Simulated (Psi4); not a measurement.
**InHCl2 (SMILES [Cl][InH][Cl]) at wB97M-V/def2-SVPD (core potential)**

What is the vertical singlet–triplet gap of InHCl2 at wB97M-V/def2-SVPD (core potential)? 

The calculation is run with Psi4 1.11.

## Step 1: The structure to begin with

InHCl2: 4 atoms, total charge 0, spin state singlet. SMILES: `[Cl][InH][Cl]`. The shape is that of a PBE0-D4/def2-TZVP optimisation.

Bond lengths: Cl1–In2 2.312 Å, In2–Cl3 2.312 Å, In2–H4 1.694 Å. Angles: Cl1–In2–Cl3 111.9°, Cl1–In2–H4 124.1°, Cl3–In2–H4 124.1°.

## Step 2: A single-point energy at wB97M-V/def2-SVPD (core potential)

Input file run.py:

```python
import numpy as np
from ase.calculators.psi4 import Psi4
from ase import Atoms

a = Atoms(['Cl', 'In', 'Cl', 'H'], positions=[
    [-1.807300, 0.708800, -0.992600],
    [0.149700, 0.132200, 0.095600],
    [0.538000, -2.146000, 0.019800],
    [1.175200, 1.244600, 0.856900],
])
calc = Psi4(atoms=a, method='wb97m-v', basis='def2-SVPD', memory='1600MB', num_threads=1, charge=0, multiplicity=1, label='calc')
calc.psi4.set_options({'puream': True, 'e_convergence': 1e-09, 'd_convergence': 1e-08, 'scf_type': 'pk', 'dft_radial_points': 99, 'dft_spherical_points': 590})
a.calc = calc

print(f'energy: {a.get_potential_energy():.6f} eV')
```

Started as:

```console
$ python run.py
```

calc.dat:

```text
[...]
    !!!  WARNING: ECP capability is in beta. Please check occupations closely.  !!!
[...]
  Running in c1 symmetry.
[...]
  Nuclear repulsion =  214.953731184277160
[...]
  Multiplicity = 1
[...]
  Nalpha       = 28
  Nbeta        = 28
[...]
    Number of basis functions: 94
[...]
   @RKS iter   1: -1110.77924851236935   -1.04713e+00   4.05484e-03 DIIS/ADIIS
[...]
   @RKS iter  11: -1110.85394680767172   -2.27374e-13   2.66897e-09 DIIS
[...]
    Orbital Energies [Eh]
    ---------------------
    Doubly Occupied:
       1A   -101.845899     2A   -101.845892     3A     -9.643987
       4A     -9.643978     5A     -7.353420     6A     -7.353406
       7A     -7.348567     8A     -7.348559     9A     -7.347771
      10A     -7.347762    11A     -4.885705    12A     -3.284889
      13A     -3.277625    14A     -3.275175    15A     -0.972751
      16A     -0.969818    17A     -0.945518    18A     -0.945016
      19A     -0.942495    20A     -0.910370    21A     -0.891787
      22A     -0.566664    23A     -0.465499    24A     -0.461092
      25A     -0.437913    26A     -0.422353    27A     -0.415651
      28A     -0.414055
[...]
  @RKS Final Energy: -1110.85394680767172
   => Energetics <=
    Nuclear Repulsion Energy =            214.9537311842771601
    One-Electron Energy =               -2034.2206733791861097
    Two-Electron Energy =                 763.6476831437219062
    DFT Exchange-Correlation Energy =     -55.4593230809996811
    Empirical Dispersion Energy =           0.0000000000000000
    VV10 Nonlocal Energy =                  0.2246353245151295
    Total Energy =                      -1110.8539468076717185
[...]
 Multipole Moments:
 ------------------------------------------------------------------------------------
     Multipole            Electronic (a.u.)      Nuclear  (a.u.)        Total (a.u.)
 ------------------------------------------------------------------------------------
 L = 1.  Multiply by 2.5417464519 to convert [e a0] to [Debye]
 Dipole X            :         18.4533197          -17.8102192            0.6431005
 Dipole Y            :         20.0167503          -19.3190719            0.6976784
 Dipole Z            :         13.6920537          -13.2149844            0.4770693
 Magnitude           :                                                    1.0620398
[...]
```

Standard output:

```text
Memory set to   1.490 GiB by Python driver.
  Threads set to 1 by Python driver.

  Memory set to   1.490 GiB by Python driver.
  Threads set to 1 by Python driver.
energy: -30227.875563 eV
```

Wall time 33 s (1 thread of Intel Xeon 6975P-C (Granite Rapids), shared host); peak memory 0.86 GiB.

## Step 3: The triplet, same level

Input file job.py:

```python
import psi4

psi4.set_memory(1600000000)
psi4.set_num_threads(1)
psi4.core.set_output_file('output.dat', False)

mol = psi4.geometry("""
0 3
Cl    -1.807300     0.708800    -0.992600
In     0.149700     0.132200     0.095600
Cl     0.538000    -2.146000     0.019800
H      1.175200     1.244600     0.856900
units angstrom
symmetry c1
no_reorient
no_com
""")

options = {'basis': 'def2-SVPD', 'reference': 'uks', 'puream': True, 'e_convergence': 1e-09, 'd_convergence': 1e-08, 'scf_type': 'pk', 'dft_radial_points': 99, 'dft_spherical_points': 590, 'maxiter': 200}
psi4.set_options(options)

E, wfn = psi4.energy("wb97m-v", molecule=mol, return_wfn=True)
print('E =', round(E, 9))
```

Started as:

```console
$ python job.py
```

output.dat:

```text
[...]
    !!!  WARNING: ECP capability is in beta. Please check occupations closely.  !!!
[...]
  Running in c1 symmetry.
[...]
  Nuclear repulsion =  214.953731184277103
[...]
  Multiplicity = 3
[...]
  Nalpha       = 29
  Nbeta        = 27
[...]
    Number of basis functions: 94
[...]
   @UKS iter   1: -1110.55166685147401   -8.18483e-01   4.22083e-03 ADIIS/DIIS
[...]
   @UKS iter  30: -1110.64196746509015   -1.75305e-10   9.23250e-09 DIIS
[...]
   @S^2 Observed:                2.012221017E+00
[...]
    Orbital Energies [Eh]
    ---------------------
    Alpha Occupied:
       1A   -101.860907     2A   -101.860888     3A     -9.659587
       4A     -9.659569     5A     -7.372312     6A     -7.372292
       7A     -7.364132     8A     -7.364107     9A     -7.362756
      10A     -7.362738    11A     -4.867146    12A     -3.261790
      13A     -3.259774    14A     -3.259297    15A     -0.974879
      16A     -0.970609    17A     -0.937027    18A     -0.923817
      19A     -0.922505    20A     -0.906856    21A     -0.897226
      22A     -0.594204    23A     -0.501899    24A     -0.487431
      25A     -0.449114    26A     -0.447307    27A     -0.435188
      28A     -0.435055    29A     -0.214496
    Alpha Virtual:
[...]
  @UKS Final Energy: -1110.64196746509015
   => Energetics <=
    Nuclear Repulsion Energy =            214.9537311842771032
    One-Electron Energy =               -2033.9676924656864685
    Two-Electron Energy =                 763.5926234186792954
    DFT Exchange-Correlation Energy =     -55.4447180881032153
    Empirical Dispersion Energy =           0.0000000000000000
    VV10 Nonlocal Energy =                  0.2240884857431453
    Total Energy =                      -1110.6419674650901470
[...]
 Multipole Moments:
 ------------------------------------------------------------------------------------
     Multipole            Electronic (a.u.)      Nuclear  (a.u.)        Total (a.u.)
 ------------------------------------------------------------------------------------
 L = 1.  Multiply by 2.5417464519 to convert [e a0] to [Debye]
 Dipole X            :         33.1912436          -32.6151611            0.5760825
 Dipole Y            :         39.1996440          -38.5723338            0.6273102
 Dipole Z            :         26.2733218          -25.8384143            0.4349075
 Magnitude           :                                                    0.9563125
[...]
```

Standard output:

```text
Memory set to   1.490 GiB by Python driver.
  Threads set to 1 by Python driver.
E = -1110.641967465
```

It took 92 s on 1 thread of Intel Xeon 6975P-C (Granite Rapids), shared host; peak memory 0.85 GiB.

## Step 4: What came out

Level: wB97M-V/def2-SVPD (core potential).

| quantity | value |
| --- | --- |
| singlet: total energy | -1110.85395 Eh |
| singlet: dipole moment | 2.70 D |
| singlet: HOMO energy | -11.27 eV |
| singlet: LUMO energy | -0.43 eV |
| singlet: HOMO–LUMO gap | 10.83 eV |
| triplet: total energy | -1110.64197 Eh |
| triplet: dipole moment | 2.43 D |
| triplet: HOMO energy (highest over α and β) | -5.84 eV |
| triplet: ⟨S²⟩ | 2.012 |
| vertical energy of the triplet above the singlet | 5.768 eV |

**Reading.** At this shape the triplet lies 5.77 eV (557 kJ/mol) above the singlet.
